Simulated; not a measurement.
# SiSbTe3: from a guess to a relaxed structure, part 2 of 3

Where does this trial cell of SiSbTe3 go when cell and atoms are let free?

DFT PBE, scalar-relativistic, plane waves, PAW. The steps go on from the part before.

### Step 3. A loose first relaxation

input.yaml reads:

```yaml
crystal:
  lattice:
    - [4.92783246, 0.0, 0.0]
    - [0.0, 5.0867948, 0.0]
    - [0.0, 0.0, 5.35512318]
  atoms:
    - { symbol: Si, position: [0.0, 0.0, 0.0] }
    - { symbol: Sb, position: [0.5, 0.5, 0.5] }
    - { symbol: Te, position: [0.0, 0.5, 0.5] }
    - { symbol: Te, position: [0.5, 0.5, 0.0] }
    - { symbol: Te, position: [0.5, 0.0, 0.5] }
basis:
  ecutwfc: 420
kpoints:
  mp_grid: { grid: [4, 4, 4] }
hamiltonian:
  xc: pbe
scf:
  occupations: { method: gaussian, width: 0.1 }
  lower_state_search: "off"
output:
  forces: true
  stress: true
  eigenvalues: true
relax:
  adjacent_minimum: "off"
  f_tol: 0.04
  max_steps: 70
  cell: { stress_tol: 0.4 }
```

The run is started by

```
dft run input.yaml --threads 1 --pin off --max-ram 2560MiB --backend cpu --events-out ev --progress --plain --runs-dir out
```

Log:

```text
Warning: RAYON_NUM_THREADS=1 ignored (pool sized by the plan → 1); use --threads N
Engine: dft, x86_64-unknown-linux-gnu
Pseudopotentials: kind: paw
Pseudopotential: Si, paw, valence charge 4, recommended cutoff 420 eV (normal), Si.paw
Pseudopotential: Sb, paw, valence charge 15, recommended cutoff 420 eV (normal), Sb.paw
Pseudopotential: Te, paw, valence charge 16, recommended cutoff 420 eV (normal), Te.paw
Functional definition: PBE
  parameter kappa = 0.804
  parameter beta = 0.06672455060314922
  exchange = pbe_x(kappa = kappa, mu = beta*pi^2/3)
  correlation = pbe_c(beta = beta)
Crystal: 5 atoms, lattice volume = 134.236 Å³
Basis set: ecut = 420 eV, 2629 PW (Γ), exchange–correlation on 72×72×72 points (8 copies of the dense FFT grid, shifted against one another)
Bands: 41, of which v1, the nominal top of the filled ones, is band 34 counted from 1 (33 counted from 0)
Symmetry: 8 space group operations
Space group: Pmmm (ITA 47), of the structure as read, at distance tolerance 5.1e-5 Å
k-points: 27 of 64
Non-local potential: Si, projectors of the file, l = 0: 2, l = 1: 2, l = 2: 2
Non-local potential: Sb, projectors of the file, l = 0: 2, l = 1: 2, l = 2: 2, l = 3: 2
Non-local potential: Te, projectors of the file, l = 0: 2, l = 1: 2, l = 2: 2, l = 3: 2
PAW form: soft (Blöchl's): semilocal exchange-correlation on the pseudo side does not see the compensation charge
PAW one-centre angular grid: Si, 110 points (default); XC on 64 Gauss nodes
PAW one-centre angular grid: Sb, 590 points (default); XC on 64 Gauss nodes
PAW one-centre angular grid: Te, 590 points (default); XC on 64 Gauss nodes
Initial density: superposition of atomic densities (neutral atoms: chi_scale 0, normalization atom), corrected by the library's trained network
Initial wavefunctions: pseudopotential atomic-orbital guess
Functional: x = pbe(κ = 0.804, μ = 0.2195149727645171), c = pbe(β = 0.06672455060314922)
SCF iter   1: F=—  HF=-28052.602299 eV  |F-HF|=—  |Δ(HF+E_count)|=         —  Δρ=4.66e-3  dr2=9.63e-2  ethr=1.77e-3  ⟨swp⟩=9.0  Hψ=5182  notcnv=0
preconditioner: auto → Resta (q_TF=auto, 2.430 Å⁻¹)  ε∞=4.6  [insulator: Δε(μ)=0.096 eV  Ē_g=8.817 eV  σ=0.100 eV  W_gap=0.50  n_scr=28 (ndim 8)  ℏωp=16.7 eV  f_vac=0.000  D(μ)=1.45/eV (n_scr^D=6)  ε∞_Penn≈4.6]
SCF iter   2: F=—  HF=-28052.585624 eV  |F-HF|=—  |Δ(HF+E_count)|=   1.67e-2  Δρ=1.70e-3  dr2=6.36e-3  ethr=1.44e-4  ⟨swp⟩=1.2  Hψ=1332  notcnv=0  defer=2
SCF iter   3: F=—  HF=-28052.584998 eV  |F-HF|=—  |Δ(HF+E_count)|=   6.26e-4  Δρ=6.78e-4  dr2=6.62e-4  ethr=9.50e-6  ⟨swp⟩=2.0  Hψ=1213  notcnv=0  defer=2
SCF iter   4: F=—  HF=-28052.585080 eV  |F-HF|=—  |Δ(HF+E_count)|=   8.17e-5  Δρ=1.37e-4  dr2=2.64e-5  ethr=9.89e-7  ⟨swp⟩=2.0  Hψ=1416  notcnv=0  defer=2
SCF iter   5: F=—  HF=-28052.585052 eV  |F-HF|=—  |Δ(HF+E_count)|=   2.74e-5  Δρ=4.05e-5  dr2=2.35e-6  ethr=3.94e-8  ⟨swp⟩=2.0  Hψ=1799  notcnv=0  defer=2
SCF iter   6: F=—  HF=-28052.585054 eV  |F-HF|=—  |Δ(HF+E_count)|=   1.33e-6  Δρ=7.58e-6  dr2=1.39e-7  ethr=3.51e-9  ⟨swp⟩=2.0  Hψ=1798  notcnv=0  defer=2
SCF iter   7: F=-28052.585054 eV  HF=-28052.585054 eV  |F-HF|=2.19e-9  |Δ(HF+E_count)|=   9.38e-9  Δρ=2.70e-6  dr2=1.58e-8  ethr=1.49e-10  ⟨swp⟩=12.0  Hψ=5035  notcnv=0
SCF 1 converged in 7 iterations: F = -28052.585054 eV  dr2 = 1.58e-8
relax step   1: F+E_penalty+E_count = -28052.58505362 eV  Δ(F+E_penalty+E_count) = +0.000e0 eV  max|allowed force component| = 5.017e-29 eV/Å  Δτ_max = 0.0000 Å  P = +23.347 GPa  Ω = 134.236 Å³  (7 SCF iters, dr2 threshold 1.00e-7 eV, accepted)
Crystal: 5 atoms, lattice volume = 151.891 Å³
Basis set: ecut = 420 eV, 2979 PW (Γ), exchange–correlation on 72×72×72 points (8 copies of the dense FFT grid, shifted against one another)
Initial density: handed on by an earlier stage of this run
Initial wavefunctions: those handed on with the density
iter 1 solved again at ethr=5.70e-5 eV; its pass at ethr=3.10e-3 eV (dr2=3.82e-2 eV) is discarded
SCF iter   1: F=—  HF=-28054.428749 eV  |F-HF|=—  |Δ(HF+E_count)|=         —  Δρ=3.82e-3  dr2=3.90e-2  ethr=5.70e-5  ⟨swp⟩=1.8  Hψ=6222  notcnv=0
preconditioner: auto → Kerker (q_TF=auto, 2.380 Å⁻¹)  [metal: Δε(μ)=0.100 eV  Ē_g=8.210 eV  σ=0.100 eV  W_gap=0.50  n_scr=30 (ndim 8)  ℏωp=15.7 eV  f_vac=0.003  D(μ)=2.59/eV (n_scr^D=18)]
SCF iter   2: F=—  HF=-28054.425050 eV  |F-HF|=—  |Δ(HF+E_count)|=   3.70e-3  Δρ=2.15e-3  dr2=9.73e-3  ethr=5.70e-5  ⟨swp⟩=1.1  Hψ=1111  notcnv=0
SCF iter   3: F=—  HF=-28054.424322 eV  |F-HF|=—  |Δ(HF+E_count)|=   7.28e-4  Δρ=5.24e-4  dr2=5.58e-4  ethr=1.45e-5  ⟨swp⟩=2.0  Hψ=1293  notcnv=0
SCF iter   4: F=—  HF=-28054.424417 eV  |F-HF|=—  |Δ(HF+E_count)|=   9.47e-5  Δρ=1.37e-4  dr2=3.88e-5  ethr=8.32e-7  ⟨swp⟩=2.0  Hψ=1465  notcnv=0
SCF iter   5: F=—  HF=-28054.424363 eV  |F-HF|=—  |Δ(HF+E_count)|=   5.37e-5  Δρ=3.75e-5  dr2=4.32e-6  ethr=5.80e-8  ⟨swp⟩=2.4  Hψ=1863  notcnv=0
SCF iter   6: F=—  HF=-28054.424364 eV  |F-HF|=—  |Δ(HF+E_count)|=   5.31e-7  Δρ=1.11e-5  dr2=5.38e-7  ethr=7.46e-10  ⟨swp⟩=8.7  Hψ=5157  notcnv=0
SCF iter   7: F=-28054.424364 eV  HF=-28054.424364 eV  |F-HF|=4.24e-9  |Δ(HF+E_count)|=   1.33e-7  Δρ=5.15e-6  dr2=1.14e-7  ethr=7.46e-10  ⟨swp⟩=4.3  Hψ=3474  notcnv=0
SCF 2 converged in 7 iterations: F = -28054.424364 eV  dr2 = 1.14e-7
relax step   2: F+E_penalty+E_count = -28054.42436406 eV  Δ(F+E_penalty+E_count) = -1.839e0 eV  max|allowed force component| = 4.071e-29 eV/Å  Δτ_max = 0.0000 Å  P = +10.730 GPa  Ω = 151.891 Å³  energy of the carried Pulay correction = -3.938e-3 eV  (7 SCF iters, dr2 threshold 5.00e-7 eV, accepted)
Crystal: 5 atoms, lattice volume = 171.220 Å³
Basis set: ecut = 420 eV, 3353 PW (Γ), exchange–correlation on 72×72×72 points (8 copies of the dense FFT grid, shifted against one another)
iter 1 solved again at ethr=5.35e-5 eV; its pass at ethr=3.10e-3 eV (dr2=3.59e-2 eV) is discarded
SCF iter   1: F=—  HF=-28055.223673 eV  |F-HF|=—  |Δ(HF+E_count)|=         —  Δρ=2.96e-3  dr2=3.70e-2  ethr=5.35e-5  ⟨swp⟩=1.3  Hψ=6504  notcnv=0
preconditioner: auto → Kerker (q_TF=auto, 2.333 Å⁻¹)  [metal: Δε(μ)=0.011 eV  Ē_g=7.685 eV  σ=0.100 eV  W_gap=0.06  n_scr=30 (ndim 8)  ℏωp=14.7 eV  f_vac=0.009  D(μ)=3.98/eV (n_scr^D=26)]
SCF iter   2: F=—  HF=-28055.221710 eV  |F-HF|=—  |Δ(HF+E_count)|=   1.96e-3  Δρ=1.78e-3  dr2=1.32e-2  ethr=5.35e-5  ⟨swp⟩=1.0  Hψ=1107  notcnv=0
SCF iter   3: F=—  HF=-28055.220851 eV  |F-HF|=—  |Δ(HF+E_count)|=   8.59e-4  Δρ=2.78e-4  dr2=2.28e-4  ethr=1.97e-5  ⟨swp⟩=1.3  Hψ=1116  notcnv=0
SCF iter   4: F=—  HF=-28055.220871 eV  |F-HF|=—  |Δ(HF+E_count)|=   1.97e-5  Δρ=7.83e-5  dr2=1.30e-5  ethr=3.40e-7  ⟨swp⟩=2.0  Hψ=1473  notcnv=0
SCF iter   5: F=—  HF=-28055.220873 eV  |F-HF|=—  |Δ(HF+E_count)|=   2.75e-6  Δρ=2.92e-5  dr2=2.01e-6  ethr=1.95e-8  ⟨swp⟩=2.0  Hψ=2005  notcnv=0
SCF iter   6: F=-28055.220875 eV  HF=-28055.220875 eV  |F-HF|=2.69e-8  |Δ(HF+E_count)|=   1.27e-6  Δρ=7.29e-6  dr2=1.89e-7  ethr=7.46e-10  ⟨swp⟩=8.7  Hψ=4914  notcnv=0
the search or the solves at the SCF's close seem to have found levels that the self-consistency loop had missed (the run counts 1). By its estimate they hold under 1e-12 electrons; where the run keeps them, the occupations were computed again with them
SCF 3 converged in 6 iterations: F = -28055.220875 eV  dr2 = 1.89e-7
relax step   3: F+E_penalty+E_count = -28055.22087456 eV  Δ(F+E_penalty+E_count) = -7.965e-1 eV  max|allowed force component| = 6.579e-29 eV/Å  Δτ_max = 0.0000 Å  P = +3.244 GPa  Ω = 171.220 Å³  energy of the carried Pulay correction = -7.727e-3 eV  (6 SCF iters, dr2 threshold 5.00e-7 eV, accepted)
Crystal: 5 atoms, lattice volume = 181.255 Å³
Basis set: ecut = 420 eV, 3583 PW (Γ), exchange–correlation on 72×72×72 points (8 copies of the dense FFT grid, shifted against one another)
iter 1 solved again at ethr=1.33e-5 eV; its pass at ethr=3.10e-3 eV (dr2=8.93e-3 eV) is discarded
SCF iter   1: F=—  HF=-28055.346154 eV  |F-HF|=—  |Δ(HF+E_count)|=         —  Δρ=1.32e-3  dr2=9.04e-3  ethr=1.33e-5  ⟨swp⟩=2.4  Hψ=6401  notcnv=0
preconditioner: auto → LDOS  [metal: Δε(μ)=0.031 eV  Ē_g=7.436 eV  σ=0.100 eV  W_gap=0.17  n_scr=32 (ndim 8)  ℏωp=14.3 eV  f_vac=0.013  D(μ)=4.74/eV (n_scr^D=28)  β→1.0]
SCF iter   2: F=—  HF=-28055.345498 eV  |F-HF|=—  |Δ(HF+E_count)|=   6.56e-4  Δρ=4.96e-4  dr2=1.24e-3  ethr=1.33e-5  ⟨swp⟩=1.8  Hψ=1207  notcnv=0
SCF iter   3: F=—  HF=-28055.345392 eV  |F-HF|=—  |Δ(HF+E_count)|=   1.06e-4  Δρ=1.21e-4  dr2=7.06e-5  ethr=1.85e-6  ⟨swp⟩=1.9  Hψ=1267  notcnv=0
SCF iter   4: F=—  HF=-28055.345331 eV  |F-HF|=—  |Δ(HF+E_count)|=   6.13e-5  Δρ=4.52e-5  dr2=8.02e-6  ethr=1.05e-7  ⟨swp⟩=2.2  Hψ=1555  notcnv=0
SCF iter   5: F=—  HF=-28055.345330 eV  |F-HF|=—  |Δ(HF+E_count)|=   8.49e-7  Δρ=1.55e-5  dr2=1.15e-6  ethr=1.20e-8  ⟨swp⟩=2.3  Hψ=1909  notcnv=0
SCF iter   6: F=-28055.345330 eV  HF=-28055.345330 eV  |F-HF|=5.81e-8  |Δ(HF+E_count)|=   3.04e-7  Δρ=4.23e-6  dr2=8.76e-8  ethr=7.46e-10  ⟨swp⟩=8.0  Hψ=4629  notcnv=0
the search or the solves at the SCF's close seem to have found levels that the self-consistency loop had missed (the run counts 1). By its estimate they hold under 1e-12 electrons; where the run keeps them, the occupations were computed again with them
SCF 4 converged in 6 iterations: F = -28055.345330 eV  dr2 = 8.76e-8
relax step   4: F+E_penalty+E_count = -28055.34532992 eV  Δ(F+E_penalty+E_count) = -1.245e-1 eV  max|allowed force component| = 7.494e-29 eV/Å  Δτ_max = 0.0000 Å  P = +0.717 GPa  Ω = 181.255 Å³  energy of the carried Pulay correction = -9.514e-3 eV  (6 SCF iters, dr2 threshold 5.00e-7 eV, accepted)
Crystal: 5 atoms, lattice volume = 184.796 Å³
Basis set: ecut = 420 eV, 3631 PW (Γ), exchange–correlation on 72×72×72 points (8 copies of the dense FFT grid, shifted against one another)
iter 1 solved again at ethr=4.65e-6 eV; its pass at ethr=3.10e-3 eV (dr2=3.11e-3 eV) is discarded
SCF iter   1: F=—  HF=-28055.357084 eV  |F-HF|=—  |Δ(HF+E_count)|=         —  Δρ=8.59e-4  dr2=2.52e-3  ethr=4.65e-6  ⟨swp⟩=2.1  Hψ=6251  notcnv=0
preconditioner: auto → LDOS  [metal: Δε(μ)=0.016 eV  Ē_g=7.353 eV  σ=0.100 eV  W_gap=0.09  n_scr=32 (ndim 8)  ℏωp=14.2 eV  f_vac=0.015  D(μ)=5.22/eV (n_scr^D=30)  β→1.0]
SCF iter   2: F=—  HF=-28055.356717 eV  |F-HF|=—  |Δ(HF+E_count)|=   3.67e-4  Δρ=3.16e-4  dr2=2.80e-4  ethr=3.76e-6  ⟨swp⟩=2.0  Hψ=1452  notcnv=0
SCF iter   3: F=—  HF=-28055.356662 eV  |F-HF|=—  |Δ(HF+E_count)|=   5.46e-5  Δρ=8.39e-5  dr2=2.43e-5  ethr=4.18e-7  ⟨swp⟩=2.0  Hψ=1423  notcnv=0
SCF iter   4: F=—  HF=-28055.356665 eV  |F-HF|=—  |Δ(HF+E_count)|=   3.00e-6  Δρ=2.98e-5  dr2=2.39e-6  ethr=3.63e-8  ⟨swp⟩=2.7  Hψ=1857  notcnv=0
SCF iter   5: F=-28055.356665 eV  HF=-28055.356665 eV  |F-HF|=2.19e-7  |Δ(HF+E_count)|=   1.91e-7  Δρ=6.62e-6  dr2=2.59e-7  ethr=7.46e-10  ⟨swp⟩=8.2  Hψ=5170  notcnv=0
SCF 5 converged in 5 iterations: F = -28055.356665 eV  dr2 = 2.59e-7
relax step   5: F+E_penalty+E_count = -28055.35666491 eV  Δ(F+E_penalty+E_count) = -1.133e-2 eV  max|allowed force component| = 1.003e-28 eV/Å  Δτ_max = 0.0000 Å  P = -0.077 GPa  Ω = 184.796 Å³  energy of the carried Pulay correction = -1.012e-2 eV  (5 SCF iters, dr2 threshold 5.00e-7 eV, accepted)
Basis set: ecut = 420 eV, 3631 PW (Γ), exchange–correlation on 80×80×80 points (8 copies of the dense FFT grid, shifted against one another)
Initial wavefunctions: pseudopotential atomic-orbital guess (no wavefunctions were taken with the density)
iter 1 solved again at ethr=8.99e-7 eV; its pass at ethr=3.10e-3 eV (dr2=6.02e-4 eV) is discarded
SCF iter   1: F=—  HF=-28055.377808 eV  |F-HF|=—  |Δ(HF+E_count)|=         —  Δρ=5.54e-4  dr2=5.41e-5  ethr=8.99e-7  ⟨swp⟩=3.0  Hψ=7559  notcnv=0
preconditioner: auto → LDOS  [metal: Δε(μ)=0.035 eV  Ē_g=7.352 eV  σ=0.100 eV  W_gap=0.19  n_scr=32 (ndim 8)  ℏωp=14.2 eV  f_vac=0.015  D(μ)=5.30/eV (n_scr^D=30)  β→1.0]
SCF iter   2: F=—  HF=-28055.386381 eV  |F-HF|=—  |Δ(HF+E_count)|=   8.57e-3  Δρ=1.01e-4  dr2=3.36e-5  ethr=8.08e-8  ⟨swp⟩=2.0  Hψ=2021  notcnv=0
SCF iter   3: F=—  HF=-28055.386358 eV  |F-HF|=—  |Δ(HF+E_count)|=   2.28e-5  Δρ=2.74e-5  dr2=1.21e-6  ethr=5.02e-8  ⟨swp⟩=2.0  Hψ=2008  notcnv=0
SCF iter   4: F=—  HF=-28055.386376 eV  |F-HF|=—  |Δ(HF+E_count)|=   1.79e-5  Δρ=5.18e-6  dr2=5.51e-8  ethr=1.80e-9  ⟨swp⟩=2.0  Hψ=1367  notcnv=0
SCF iter   5: F=—  HF=-28055.386376 eV  |F-HF|=—  |Δ(HF+E_count)|=   1.47e-7  Δρ=1.52e-6  dr2=9.96e-9  ethr=8.22e-11  ⟨swp⟩=2.9  Hψ=2039  notcnv=0
SCF iter   6: F=-28055.386376 eV  HF=-28055.386376 eV  |F-HF|=2.91e-11  |Δ(HF+E_count)|=  4.84e-10  Δρ=2.69e-7  dr2=2.56e-10  ethr=4.78e-12  ⟨swp⟩=7.9  Hψ=4528  notcnv=0
SCF 6 converged in 6 iterations: F = -28055.386376 eV  dr2 = 2.56e-10
relax step   6: F+E_penalty+E_count = -28055.38637599 eV  Δ(F+E_penalty+E_count) = -2.971e-2 eV  max|allowed force component| = 9.151e-29 eV/Å  Δτ_max = 0.0000 Å  P = +0.250 GPa  Ω = 184.796 Å³  stress off target by 2.66e-1 GPa  SCF on the basis re-selected at this cell (its energy is not comparable with the rows above)  (6 SCF iters)
basis re-selected at this cell: Δ(F+E_penalty+E_count) = -2.971e-2 eV, ΔP = +0.327 GPa vs the last step (what re-selecting the basis moved, of the pressure what is left beyond the Pulay correction that the steps carried, after the strain that the cell walked since its last selection, with what the two solves' SCF thresholds leave and, on support functions, any second-order correction that the steps lacked; it is no measure of the basis error at this ecutwfc). The dense FFT grid was sized anew with the basis: this SCF ran on 40×40×40 points, the steps before it on 36×36×36, so part of this shift can come from that change (see relax.cell in the input reference). This SCF's stress stands 2.66e-1 GPa from its target on what of the cell is left free (relax.cell.stress_tol is 4.00e-1 GPa) and its largest allowed force component is 9.15e-29 eV/Å (relax.f_tol is 4.00e-2 eV/Å): within both
SCF converged after 6 iterations
Free energy (F): -28055.386376 eV
Harris-Foulkes:  -28055.386376 eV  (|F-HF|=2.91e-11)
Internal energy: -28055.359890 eV  (E = F + TS)
E sigma→0 (E₀):  -28055.373133 eV
Entropy (-TS):   -0.026486 eV (-5.297 meV/atom)
Fermi energy:    5.920174 eV
--- Per-component energies (eV) ---
  E_band       = -1118.161232
  E_kinetic    = 778.602261
  E_local      = -7398.753814  (includes V_loc(G=0)·N_el)
  E_nonlocal   = -541.878573
  E_hartree    = 4063.549292
  E_xc         = -560.612136
  E_vxc        = -447.222362  (∫ρ·V_xc dr)
  E_paw        = -19073.955767  (= ΣΔE_a)
  E_vpaw       = -1636.008034  (= ΣTr[D̂ρ^β])
  E_aug_tail   = -0.000525  (compensation charges beyond the density's cutoff)
  E_ewald      = -5322.310628
  E_smearing   = -0.026486  (= −TS)
  E_closure    = -0.000000  (closes the sum)
  Σ components = -28055.386376   (vs F -28055.386376, Δ=0.00e0)
--- Forces (eV/Å), atoms counted from 1 ---
  atom   1  Si     0.00000000     0.00000000     0.00000000
  atom   2  Sb     0.00000000     0.00000000     0.00000000
  atom   3  Te    -0.00000000     0.00000000     0.00000000
  atom   4  Te    -0.00000000     0.00000000     0.00000000
  atom   5  Te     0.00000000    -0.00000000     0.00000000
  max |Σ_I F_I| component: 4.73e-29 eV/Å
--- Stress (GPa, compression-positive) ---
        0.236782      -0.000000       0.000000
       -0.000000       0.248994       0.000000
        0.000000       0.000000       0.265591
  P = ⅓ Tr σ = 0.2505 GPa (2.505 kbar)
--- Band table (eV; the first three rows and the last of 27) ---
  k-point 0: bands = ["-30.7534", "-30.6603", "-30.6603", "-30.4702", "-30.4699", "-30.4200", "-30.4186", "-30.3780", "-30.3762", "-30.3756", "-30.3734", "-30.2812", "-30.2799", "-30.2797", "-30.2795", "-23.6470", "-23.5929", "-23.5923", "-23.5697", "-23.5510", "-6.8702", "-4.0527", "-3.9644", "-1.1914", "-0.0980", "0.3786", "0.8407", "0.8444", "4.7035", "4.7705", "4.7724", "5.3220", "5.3224", "5.3854", "7.3699", "7.3708", "7.3837", "9.9312", "10.0894", "10.0905", "10.3777"]
  k-point 1: bands = ["-30.7534", "-30.6603", "-30.6603", "-30.4701", "-30.4699", "-30.4193", "-30.4185", "-30.3773", "-30.3761", "-30.3756", "-30.3741", "-30.2810", "-30.2801", "-30.2797", "-30.2795", "-23.6474", "-23.5930", "-23.5923", "-23.5706", "-23.5512", "-6.7356", "-4.3252", "-4.0133", "-1.3677", "-0.5704", "0.4429", "0.9305", "2.3044", "4.4961", "4.5731", "5.0732", "5.2646", "5.2798", "5.3135", "6.6213", "7.0995", "7.1566", "9.7250", "10.2688", "10.9372", "11.0558"]
  k-point 2: bands = ["-30.7534", "-30.6603", "-30.6603", "-30.4701", "-30.4699", "-30.4188", "-30.4183", "-30.3761", "-30.3759", "-30.3756", "-30.3754", "-30.2806", "-30.2804", "-30.2797", "-30.2795", "-23.6477", "-23.5932", "-23.5923", "-23.5715", "-23.5514", "-6.5644", "-4.6846", "-4.0088", "-1.3530", "-0.8993", "0.5120", "1.0267", "4.0302", "4.1889", "4.3541", "4.9661", "5.3396", "5.3853", "5.4015", "6.4270", "6.8020", "6.9285", "7.2560", "10.5340", "11.8574", "12.0214"]
  k-point 26: bands = ["-30.7491", "-30.6600", "-30.6600", "-30.4702", "-30.4699", "-30.4183", "-30.4174", "-30.3763", "-30.3759", "-30.3753", "-30.3753", "-30.2806", "-30.2804", "-30.2799", "-30.2793", "-23.6551", "-23.5942", "-23.5936", "-23.5733", "-23.5517", "-5.0877", "-4.8423", "-4.5891", "-4.5859", "-0.8837", "2.7621", "2.7633", "2.9066", "4.9741", "5.0162", "5.9358", "5.9412", "6.4597", "6.5078", "6.5110", "6.5936", "7.2333", "7.2364", "7.3671", "7.7991", "11.5190"]
--- Relaxed structure (5 steps of the walk, 5 accepted, 1 SCFs on fresh bases) ---
  F+E_penalty+E_count = -28055.38637599 eV   max|allowed force component| = 9.151e-29 eV/Å   (the final SCF, on the basis selected at the relaxed cell)
  cell:  # Å, volume = 184.7964 Å³
    - [5.485955185728326, -5.838712632297264e-33, -6.0356533361644334e-33]
    - [-6.027058204138708e-33, 5.80545540296351, 6.34765850076378e-17]
    - [-6.559002837312063e-33, 6.682497429651411e-17, 5.80236495404994]
  atoms:
    - { symbol: Si, position: [9.77067483533742e-37, 1.9877216608055406e-35, -3.7092061506874214e-68] }
    - { symbol: Sb, position: [0.49999999999999994, 0.49999999999999994, 0.4999999999999999] }
    - { symbol: Te, position: [-1.465601225300768e-36, 0.49999999999999994, 0.4999999999999999] }
    - { symbol: Te, position: [0.49999999999999994, 0.49999999999999994, 0.0] }
    - { symbol: Te, position: [0.49999999999999994, 7.703719777548943e-34, 0.4999999999999999] }
```

It took 17 s on 1 thread of AMD EPYC 9R45 (Zen 5), shared host; peak memory 0.58 GiB.

Step by step:

| step | E - E(step 1) (eV/cell) | largest force component (eV/Å) | pressure (GPa) | volume (Å³) |
| --- | --- | --- | --- | --- |
| 1 | 0.0000 | 0.0000 | 23.35 | 134.24 |
| 2 | -1.8393 | 0.0000 | 10.73 | 151.89 |
| 3 | -2.6358 | 0.0000 | 3.24 | 171.22 |
| 4 | -2.7603 | 0.0000 | 0.72 | 181.25 |
| 5 | -2.7716 | 0.0000 | -0.08 | 184.80 |
| 6 | -2.8013 | 0.0000 | 0.25 | 184.80 |

Step 1 is the start. Step 6 repeats the geometry before it on a plane-wave basis chosen anew for that cell, so its energy need not be comparable with the rows above.

|  | before | after | change |
| --- | --- | --- | --- |
| a (Å) | 4.928 | 5.486 | +11.3 % |
| b (Å) | 5.087 | 5.805 | +14.1 % |
| c (Å) | 5.355 | 5.802 | +8.4 % |
| volume (Å³/atom) | 26.85 | 36.96 | +37.7 % |
| shortest distance (Å) | 2.464 | 2.743 | +11.3 % |
| space group (0.01 Å) | Pmmm | P4/mmm | changed |

Forces and stress were held to the start's 8 operations: a distortion of lower symmetry was not tested.

(Part 2 of 3 ends here.)
